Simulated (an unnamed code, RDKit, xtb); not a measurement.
# C4H3F2NO: which of the isomers drawn lies lowest?, part 2 of 2

Which of a sample of isomers of C4H3F2NO is the most stable in the gas at 298.15 K, and what are its properties? The sample is small against all isomers, and the most stable one of this formula need not be in it.

xtb, the unnamed code and PySCF; isolated molecules.

## Step 6: Ranking at B3LYP/def2-SVP

| label | spin | r2SCAN-D4/def2-SVP (kcal/mol) | B3LYP/def2-SVP, relaxed (kcal/mol) | time |
| --- | --- | --- | --- | --- |
| c747a | singlet | 0.0 | 0.0 | 42 s |
| c083b | singlet | 7.9 | 6.5 | 30 s |
| c869a | singlet | 13.9 | 12.0 | 40 s |

c747a: Bond lengths: C2–C3 1.343 Å, C1–C4 1.572 Å, C3–C4 1.500 Å, C4–F5 1.358 Å, C4–F6 1.358 Å, C1–N7 1.381 Å, C2–N7 1.404 Å, C1–O8 1.202 Å, N7–H9 1.013 Å, C2–H10 1.090 Å, C3–H11 1.087 Å. Some angles: C2–C3–C4 107.6°, C3–C2–N7 112.6°, C1–C4–C3 103.9°, C1–C4–F5 109.5°, C1–C4–F6 109.5°, C3–C4–F5 113.5°, C3–C4–F6 113.5°, F5–C4–F6 106.9°, C4–C1–N7 104.7°, C4–C1–O8 127.3°.

c083b: Bond lengths: C1–C2 1.487 Å, C2–C3 1.364 Å, C1–F5 1.360 Å, C1–F6 1.360 Å, C3–N7 1.382 Å, C4–N7 1.294 Å, C2–O8 1.363 Å, C4–O8 1.350 Å, C1–H9 1.104 Å, C3–H10 1.089 Å, C4–H11 1.089 Å. Some angles: C1–C2–C3 133.5°, C1–C2–O8 119.0°, C3–C2–O8 107.5°, C2–C1–F5 111.0°, C2–C1–F6 111.0°, F5–C1–F6 107.2°, C2–C3–N7 109.0°, C3–N7–C4 104.4°, N7–C4–O8 114.5°, C2–O8–C4 104.6°.

c869a: Bond lengths: C1–C2 1.478 Å, C2–C4 1.368 Å, C1–F5 1.386 Å, C4–F6 1.318 Å, C3–N7 1.299 Å, C4–N7 1.359 Å, C2–O8 1.375 Å, C3–O8 1.343 Å, C1–H9 1.102 Å, C1–H10 1.103 Å, C3–H11 1.089 Å. Some angles: C1–C2–C4 134.7°, C1–C2–O8 120.1°, C4–C2–O8 105.1°, C2–C1–F5 112.1°, C2–C4–F6 127.2°, C2–C4–N7 111.4°, F6–C4–N7 121.4°, C3–N7–C4 103.5°, N7–C3–O8 114.5°, C2–O8–C3 105.4°.

## Step 7: Vibrations and thermal terms

The lowest few in one piece go on as finalists. In this search the thermal terms come from GFN2-xTB at its own nearest minimum. The first, c747a:

start.xyz

```xyz
11
c747a
C     -1.347073     0.541845    -0.023576
C     -1.317424    -1.643588    -0.730903
C     -1.274045    -1.793974     0.603019
C     -1.287408    -0.424398     1.214795
F     -2.360408    -0.200289     2.016990
F     -0.179577    -0.149753     1.951269
N     -1.360345    -0.295282    -1.121597
O     -1.374724     1.743099    -0.008746
H     -1.396886     0.042954    -2.075570
H     -1.322407    -2.418757    -1.497532
H     -1.235679    -2.724460     1.164575
```

Command:

```
$ xtb start.xyz --gfn 2 --ohess tight
```

Output (excerpt; [...] marks lines left out):

```text
* xtb version 6.7.1
[...]
          :  # basis functions                  35          :
[...]
          :  # electrons                        44          :
[...]
          :  Hamiltonian                  GFN2-xTB          :
[...]
          :  net charge                          0          :
          :  unpaired electrons                  0          :
[...]
   *** convergence criteria satisfied after 11 iterations ***
[...]
   *** GEOMETRY OPTIMIZATION CONVERGED AFTER 6 ITERATIONS ***
[...]
   *** convergence criteria satisfied after 3 iterations ***
[...]
         ::                     SUMMARY                     ::
         :::::::::::::::::::::::::::::::::::::::::::::::::::::
         :: total energy             -26.529804322138 Eh    ::
         :: gradient norm              0.000106537079 Eh/a0 ::
         :: HOMO-LUMO gap              3.724359900409 eV    ::
         ::.................................................::
         :: SCC energy               -26.760722166327 Eh    ::
         :: -> isotropic ES            0.056603541690 Eh    ::
         :: -> anisotropic ES          0.001220540559 Eh    ::
         :: -> anisotropic XC         -0.006844989380 Eh    ::
         :: -> dispersion             -0.007324066385 Eh    ::
         :: repulsion energy           0.230917844190 Eh    ::
         :: add. restraining           0.000000000000 Eh    ::
         :: total charge              -0.000000000000 e     ::
         :::::::::::::::::::::::::::::::::::::::::::::::::::::
[...]
        22        2.0000           -0.4326349             -11.7726 (HOMO)
        23                         -0.2957672              -8.0482 (LUMO)
[...]
molecular dipole:
                 x           y           z       tot (Debye)
 q only:       -0.013      -1.414      -1.537
   full:       -0.017      -1.580      -1.786       6.062
molecular quadrupole (traceless):
[...]
          | TOTAL ENERGY              -26.529804322138 Eh   |
          | TOTAL ENTHALPY            -26.454425085083 Eh   |
          | TOTAL FREE ENERGY         -26.493111550346 Eh   |
          | GRADIENT NORM               0.000106581951 Eh/α |
[...]
```

## Step 8: Zero-point energy and free-energy terms

As xtb prints them, at 298.15 K, with its own treatment of low modes:

| label | SMILES | spin | lowest mode (cm⁻¹) | zero-point (kcal/mol) | G − E (kcal/mol) |
| --- | --- | --- | --- | --- | --- |
| c747a | O=C1NC=CC1(F)F | singlet | 100 | 42.5 | 23.0 |
| c083b | FC(F)c1cnco1 | singlet | 39 | 43.1 | 23.3 |
| c869a | FCc1ocnc1F | singlet | 45 | 43.2 | 23.3 |

## Step 9: Energies at the top level

Single points at CCSD(T)/def2-SVP + MP2/def2-TZVPP - MP2/def2-SVP on the refined geometries decide the order.

c747a, CCSD(T)/def2-SVP:

input.yaml

```yaml
crystal:
  periodic: [false, false, false]
  atoms:
    - {symbol: C, position_ang: [-1.347073, 0.541845, -0.023576]}
    - {symbol: C, position_ang: [-1.317424, -1.643588, -0.730903]}
    - {symbol: C, position_ang: [-1.274045, -1.793974, 0.603019]}
    - {symbol: C, position_ang: [-1.287408, -0.424398, 1.214795]}
    - {symbol: F, position_ang: [-2.360408, -0.200289, 2.016990]}
    - {symbol: F, position_ang: [-0.179577, -0.149753, 1.951269]}
    - {symbol: "N", position_ang: [-1.360345, -0.295282, -1.121597]}
    - {symbol: O, position_ang: [-1.374724, 1.743099, -0.008746]}
    - {symbol: H, position_ang: [-1.396886, 0.042954, -2.075570]}
    - {symbol: H, position_ang: [-1.322407, -2.418757, -1.497532]}
    - {symbol: H, position_ang: [-1.235679, -2.724460, 1.164575]}
basis:
  gaussian:
    orbitals: def2-SVP
correlation:
  method: ccsd_t
  frozen_orbitals: {"N": 1, H: 0, O: 1, F: 1, C: 1}
```

Command:

```
$ dft run input.yaml --threads 2 --pin off --max-ram 4350MiB --events-out events.jsonl --progress --plain --runs-dir runs
```

Output (excerpt; [...] marks lines left out):

```text
Warning: RAYON_NUM_THREADS=2 ignored (pool sized by the plan → 2); use --threads N
Functional definition: HF
  name "HF"
[...]
1265 factors; integrals over basis functions are off by at most 1.5e-3 eV
[...]
mean field -13089.02518997 eV, -481.0128036716 hartree, gradient 1.1e-6 eV, S^2 0.000000; 0 other end points of the search recorded, 0 dependent functions left out
8 core orbitals not correlated: weight in the atoms' cores, before any rotation towards them, 1.000 or more for the frozen orbitals, at most 0.000 for the correlated occupied ones
reference -13089.02518997 eV, -481.0128036716 hartree; 22, 22 occupied and 97, 97 virtual orbitals, 1265 factors
second order -33.05881953 eV of doubles, -0.00000000 eV of singles
cycle   1  -32.88968955 eV  change    1.7e-1 eV  update   1.4e-1
[...]
cycle  11  -33.93211624 eV  change    2.5e-5 eV  update   1.9e-5
perturbative correction -1.09501155 eV, -0.0402409321 hartree
Total energy: -13124.05231776 eV, -482.3000268754 hartree
```

Run time: 29 s. Hardware: 2 threads of Intel Xeon, shared host; peak memory 1 GiB.

## Step 10: c747a at MP2/def2-TZVPP

input.yaml, as its differences from that of step 9:

```diff
@@ -9,3 +9,3 @@
     - {symbol: F, position_ang: [-0.179577, -0.149753, 1.951269]}
-    - {symbol: "N", position_ang: [-1.360345, -0.295282, -1.121597]}
+    - {symbol: N, position_ang: [-1.360345, -0.295282, -1.121597]}
     - {symbol: O, position_ang: [-1.374724, 1.743099, -0.008746]}
@@ -15,6 +15,3 @@
 basis:
-  gaussian:
-    orbitals: def2-SVP
-correlation:
-  method: ccsd_t
-  frozen_orbitals: {"N": 1, H: 0, O: 1, F: 1, C: 1}
+  gaussian: {orbitals: def2-TZVPP}
+correlation: {method: mp2, frozen_orbitals: {"N": 1, H: 0, O: 1, F: 1, C: 1}}
```

Command:

```
$ dft run input.yaml --threads 2 --pin off --max-ram 4350MiB --events-out events.jsonl --progress --plain --runs-dir runs
```

Output:

```text
Warning: RAYON_NUM_THREADS=2 ignored (pool sized by the plan → 2); use --threads N
[... 2 set-up lines as earlier in the session ...]
  exchange = exact_x
  correlation = 0
1848 factors; integrals over basis functions are off by at most 1.1e-3 eV
mean field evaluation 1: about -13098.5484 eV, gradient 5.3e1 eV
mean field evaluation 2: about -13098.9474 eV, gradient 5.3e1 eV
mean field evaluation 4: about -13104.5805 eV, gradient 6.7e0 eV
mean field evaluation 8: about -13104.7163 eV, gradient 5.6e-1 eV
mean field evaluation 16: about -13104.7184 eV, gradient 6.0e-6 eV
mean field -13104.71836447 eV, -481.5895171972 hartree, gradient 6.0e-6 eV, S^2 0.000000; 0 other end points of the search recorded, 0 dependent functions left out
8 core orbitals not correlated: weight in the atoms' cores, before any rotation towards them, 1.000 or more for the frozen orbitals, at most 0.000 for the correlated occupied ones
reference -13104.71836447 eV, -481.5895171972 hartree; 22, 22 occupied and 260, 260 virtual orbitals, 1848 factors
second order -41.87151593 eV of doubles, -0.00000000 eV of singles
Total energy: -13146.58988040 eV, -483.1282670259 hartree
```

It took 20 s on 2 threads of Intel Xeon, shared host; peak memory 0.91 GiB.

## Step 11: c083b at CCSD(T)/def2-SVP

input.yaml

```yaml
crystal:
  periodic: [false, false, false]
  atoms:
    - {symbol: C, position_ang: [-0.128681, -2.700404, 0.173323]}
    - {symbol: C, position_ang: [-0.230697, -1.233972, 0.398526]}
    - {symbol: C, position_ang: [0.651517, -0.285648, 0.826544]}
    - {symbol: C, position_ang: [-1.186938, 0.687714, 0.446509]}
    - {symbol: F, position_ang: [-1.023485, -3.375602, 0.942853]}
    - {symbol: F, position_ang: [-0.395796, -3.014822, -1.122375]}
    - {symbol: N, position_ang: [0.016335, 0.941431, 0.850204]}
    - {symbol: O, position_ang: [-1.416871, -0.609110, 0.152264]}
    - {symbol: H, position_ang: [0.887769, -3.053455, 0.420392]}
    - {symbol: H, position_ang: [1.694035, -0.407297, 1.116906]}
    - {symbol: H, position_ang: [-2.019930, 1.377326, 0.317454]}
basis:
  gaussian:
    orbitals: def2-SVP
correlation:
  method: ccsd_t
  frozen_orbitals: {"N": 1, H: 0, O: 1, F: 1, C: 1}
```

Command:

```
$ dft run input.yaml --threads 2 --pin off --max-ram 4350MiB --events-out events.jsonl --progress --plain --runs-dir runs
```

Output (excerpt; [...] marks lines left out):

```text
Warning: RAYON_NUM_THREADS=2 ignored (pool sized by the plan → 2); use --threads N
[... 2 set-up lines as earlier in the session ...]
[...]
1271 factors; integrals over basis functions are off by at most 1.3e-3 eV
[...]
mean field -13088.65403145 eV, -480.9991638473 hartree, gradient 1.5e-6 eV, S^2 0.000000; 0 other end points of the search recorded, 0 dependent functions left out; unrestricted orbitals would lower it
8 core orbitals not correlated: weight in the atoms' cores, before any rotation towards them, 1.000 or more for the frozen orbitals, at most 0.000 for the correlated occupied ones
reference -13088.65403145 eV, -480.9991638473 hartree; 22, 22 occupied and 97, 97 virtual orbitals, 1271 factors
second order -33.25916532 eV of doubles, -0.00000000 eV of singles
cycle   1  -32.99730360 eV  change    2.6e-1 eV  update   1.4e-1
[...]
cycle  10  -34.03961854 eV  change   -3.7e-5 eV  update   1.8e-5
perturbative correction -1.12338360 eV, -0.0412835859 hartree
Total energy: -13123.81703359 eV, -482.2913803419 hartree
```

Wall time 32 s (2 threads of Intel Xeon, shared host); peak memory 1 GiB.

For c083b, c869a the log finds that unrestricted Hartree-Fock orbitals lie lower, a sign to watch the closed-shell reference there.

## Step 12: The ranking

Energies in kcal/mol from c747a; G adds the thermal terms to the CCSD(T)/def2-SVP + MP2/def2-TZVPP - MP2/def2-SVP energy. The columns left of the relaxed level are at the tight-binding geometries.

| label | SMILES | spin | GFN2-xTB | HF/STO-3G | r2SCAN-D4/def2-SVP | B3LYP/def2-SVP | HF/def2-SVP | MP2/def2-SVP | CCSD(T)/def2-SVP + MP2/def2-TZVPP - MP2/def2-SVP | G | share at equilibrium | T1 |
| --- | --- | --- | --- | --- | --- | --- | --- | --- | --- | --- | --- | --- |
| c747a | O=C1NC=CC1(F)F | singlet | 0.0 | 0.0 | 0.0 | 0.0 | 0.0 | 0.0 | 0.0 | 0.0 | 99.9 % | 0.015 |
| c083b | FC(F)c1cnco1 | singlet | -3.9 | -10.3 | 7.9 | 6.5 | 8.6 | 3.9 | 4.2 | 4.4 | 0.1 % | 0.014 |
| c869a | FCc1ocnc1F | singlet | -4.9 | -10.0 | 13.9 | 12.0 | 16.3 | 11.6 | 11.5 | 11.7 | < 0.1 % | 0.014 |

Lowest found: c747a, `O=C1NC=CC1(F)F`, a singlet. Bond lengths: C2–C3 1.343 Å, C1–C4 1.572 Å, C3–C4 1.500 Å, C4–F5 1.358 Å, C4–F6 1.358 Å, C1–N7 1.381 Å, C2–N7 1.404 Å, C1–O8 1.202 Å, N7–H9 1.013 Å, C2–H10 1.090 Å, C3–H11 1.087 Å. Some angles: C2–C3–C4 107.6°, C3–C2–N7 112.6°, C1–C4–C3 103.9°, C1–C4–F5 109.5°, C1–C4–F6 109.5°, C3–C4–F5 113.5°, C3–C4–F6 113.5°, F5–C4–F6 106.9°, C4–C1–N7 104.7°, C4–C1–O8 127.3°.

```xyz
11

C    -1.3471    0.5418   -0.0236
C    -1.3174   -1.6436   -0.7309
C    -1.2740   -1.7940    0.6030
C    -1.2874   -0.4244    1.2148
F    -2.3604   -0.2003    2.0170
F    -0.1796   -0.1498    1.9513
N    -1.3603   -0.2953   -1.1216
O    -1.3747    1.7431   -0.0087
H    -1.3969    0.0430   -2.0756
H    -1.3224   -2.4188   -1.4975
H    -1.2357   -2.7245    1.1646
```

## Step 13: Outcome

The summary covers parts 1 to 2.

| quantity | value |
| --- | --- |
| lowest structure found | O=C1NC=CC1(F)F, singlet |
| next finalist | FC(F)c1cnco1, singlet, 4.4 kcal/mol higher in G |
| share at equilibrium, among the finalists | 99.9 % |
| funnel | 19 starts, 19 minima at GFN2-xTB, 9 screening runs, 3 relaxed, 3 ranked |

`O=C1NC=CC1(F)F` comes out lowest. The margin of 4.4 kcal/mol over the next finalist is beyond the usual error of the last level; it says nothing of structures that weren't ranked. r2SCAN-D4/def2-SVP, B3LYP/def2-SVP, HF/def2-SVP and MP2/def2-SVP already put its bonding pattern lowest among the structures in one piece; GFN2-xTB and HF/STO-3G favour the singlet FC(F)c1cnco1 (c083a, not a finalist). The search is not exhaustive (a finite list of starts, one conformer a finalist), so a lower isomer can't be ruled out. Only 14 drawn patterns were tried, so whole families of isomers are missing, and the result ranks this sample alone.
